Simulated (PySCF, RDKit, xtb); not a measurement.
# Solving InBH4, step by step

Only the formula InBH4 is given. Aim: find the structure of lowest free energy at 298.15 K, then its properties.

The funnel: GFN2-xTB relaxations, single points with a density functional, relaxations at PBE0-D4/def2-SVP, harmonic vibrations, and a last energy at a higher level. All values are calculated.

14 further runs of the same task are left out: 3 for a faulty analytic Hessian, 11 set aside as unsound or not needed.

## 1. Possible bonding patterns

A program enumerates the bonding patterns with one Lewis structure each (two rings at most, one unusual centre or charged pair), with their diastereomers. O–O, O–halogen and N–halogen bonds and N–N–N chains are not drawn. That gives 3 candidates.

```tsv
label	SMILES	spin
c454	[BH2][InH2]	singlet
c546	[BH+][InH3-]	singlet
c651	[BH3-][InH+]	singlet
```

Candidates are built by distance geometry, with a force field where one applies, in up to four conformers (letters a to d). 10 starts with atoms placed at random are added, to find patterns that the rules miss.

## 2. Search with GFN2-xTB

All 13 starts are relaxed the same way. One of them, c454a (enumerated, embedded by distance geometry), in full:

Input file start.xyz:

```xyz
6
c454a
B      1.431103     0.668430    -3.204297
In     0.148458    -0.169233    -1.290733
H      2.109195     1.421019    -2.622101
H      0.855194     1.084743    -4.199979
H      0.882334    -1.764343    -0.759489
H     -0.640643     1.085891    -0.560590
```

Command:

```sh
$ xtb start.xyz --gfn 2 --opt
```

The log of the run (excerpt; [...] marks lines left out):

```text
* xtb version 6.7.1
[...]
          :  # basis functions                  18          :
[...]
          :  # electrons                        10          :
[...]
          :  Hamiltonian                  GFN2-xTB          :
[...]
          :  net charge                          0          :
          :  unpaired electrons                  0          :
[...]
   *** convergence criteria satisfied after 19 iterations ***
[...]
   *** GEOMETRY OPTIMIZATION CONVERGED AFTER 14 ITERATIONS ***
[...]
   *** convergence criteria satisfied after 3 iterations ***
[...]
         ::                     SUMMARY                     ::
         :::::::::::::::::::::::::::::::::::::::::::::::::::::
         :: total energy              -4.401717218014 Eh    ::
         :: gradient norm              0.000983600616 Eh/a0 ::
         :: HOMO-LUMO gap              1.806843392638 eV    ::
         ::.................................................::
         :: SCC energy                -4.432451186424 Eh    ::
         :: -> isotropic ES            0.024412788428 Eh    ::
         :: -> anisotropic ES          0.004263435420 Eh    ::
         :: -> anisotropic XC         -0.001486758885 Eh    ::
         :: -> dispersion             -0.002057178794 Eh    ::
         :: repulsion energy           0.030733968410 Eh    ::
         :: add. restraining           0.000000000000 Eh    ::
         :: total charge               0.000000000000 e     ::
         :::::::::::::::::::::::::::::::::::::::::::::::::::::
[...]
         5        2.0000           -0.3857858             -10.4978 (HOMO)
         6                         -0.3193855              -8.6909 (LUMO)
[...]
     #   Z          covCN         q      C6AA      α(0)
     1   5 B        2.783     0.229    17.881     7.070
     2  49 In       2.693     0.133   277.421    31.474
     3   1 H        0.939    -0.046     3.980     3.119
     4   1 H        0.939    -0.046     3.986     3.121
     5   1 H        0.894    -0.136     7.011     4.144
     6   1 H        0.894    -0.135     7.003     4.141
[...]
     #   Z sym  total        # sym  WBO       # sym  WBO       # sym  WBO
 ---------------------------------------------------------------------------
     1   5 B    2.993 --     3 H    0.949     4 H    0.949     2 In   0.769
                             5 H    0.163     6 H    0.163
     2  49 In   2.342 --     1 B    0.769     6 H    0.741     5 H    0.740
     3   1 H    0.998 --     1 B    0.949
     4   1 H    0.998 --     1 B    0.949
     5   1 H    0.982 --     2 In   0.740     1 B    0.163
     6   1 H    0.982 --     2 In   0.741     1 B    0.163
 ---------------------------------------------------------------------------
[...]
molecular dipole:
                 x           y           z       tot (Debye)
 q only:        0.485       0.453      -0.774
   full:        0.585       0.546      -0.932       3.122
molecular quadrupole (traceless):
[...]
          | TOTAL ENERGY               -4.401717218014 Eh   |
          | GRADIENT NORM               0.000983600616 Eh/α |
          | HOMO-LUMO GAP               1.806843392638 eV   |
           -------------------------------------------------
[...]
```

## 3. Distinct minima at GFN2-xTB

12 of the 13 relaxations converged; 8 ended on a minimum already found. 4 distinct structures remain:

```tsv
label	start	SMILES after	spin	energy (kcal/mol)	note
c824	random	[BH4][In] ‡	singlet	0.0	
c194	random and drawn	[BH3][InH] ‡	singlet	16.5	
c454a	drawn and random	[BH2][InH2]	singlet	68.9	
c647	random	[BH][InH].[H][H] ‡	singlet	119.6	fell apart
```

‡ marks the bonded skeleton alone, with all bonds drawn single: no Lewis structure was assigned that passes a check against the bond lengths.

## 4. Single points on the low minima

A choice of the minima (the low ones first, few conformers of a pattern, up to a cap) and the lowest that fell apart get a single point at r2SCAN-D4/def2-SVP on the tight-binding geometry, and one at HF/STO-3G for comparison. The lowest singlets are also tried as triplets at the same geometry (label ending in t). The first, c824:

Input file job.py:

```python
from pyscf import gto, dft

mol = gto.M(
    atom=[
    ('B', (-0.379008, -0.969683, -0.366640)),
    ('In', (-0.885350, 1.487191, -0.865989)),
    ('H', (0.613749, -0.243618, -0.182257)),
    ('H', (-1.290009, -0.525626, 0.354699)),
    ('H', (-0.146085, -2.101985, -0.135126)),
    ('H', (-0.736746, -0.799649, -1.545408)),
],
    max_memory=3720,
    verbose=3,
    basis='def2-svp',
    ecp={'In': 'def2-svp'},
)

mf = dft.RKS(mol)
mf.xc = 'r2scan'
mf = mf.density_fit(auxbasis='def2-universal-jkfit')
mf.disp = 'd4'
mf.conv_tol = 1e-09
mf.max_cycle = 100
mf.grids.level = 3
mf.kernel()
if not mf.converged:
    mf = mf.newton().run(mf.mo_coeff, mf.mo_occ)

energy = mf.e_tot
print('E(%s) = %.9f' % ('R2SCAN', energy))
```

Command:

```sh
$ OMP_NUM_THREADS=2 python job.py
```

The log of the run:

```text
converged SCF energy = -217.411040211062
E(R2SCAN) = -217.411040211
```

Wall time 16 s (2 threads of Intel Xeon at 2.50GHz (Skylake/Cascade Lake), shared host); peak memory 0.3 GiB.

Relative energies in kcal/mol, each column from its lowest structure that stays in one piece:

```tsv
label	SMILES	spin	GFN2-xTB	HF/STO-3G	r2SCAN-D4/def2-SVP
c824	[BH4][In] ‡	singlet	0.0	0.0	0.0
c194	[BH3][InH] ‡	singlet	16.5	23.7	34.0
c454a	[BH2][InH2]	singlet	68.9	3.1	55.0
c824t	[BH4][In] ‡	triplet	–	–	88.3
c194t	[BH3][InH] ‡	triplet	–	–	97.3
c454at	[BH2][InH2]	triplet	–	–	112.2
c647	[BH][InH].[H][H] ‡	singlet	119.6	166.6	125.6
```

‡ marks the bonded skeleton alone, with all bonds drawn single: no Lewis structure was assigned that passes a check against the bond lengths.

(Part 1 of 2 ends here.)
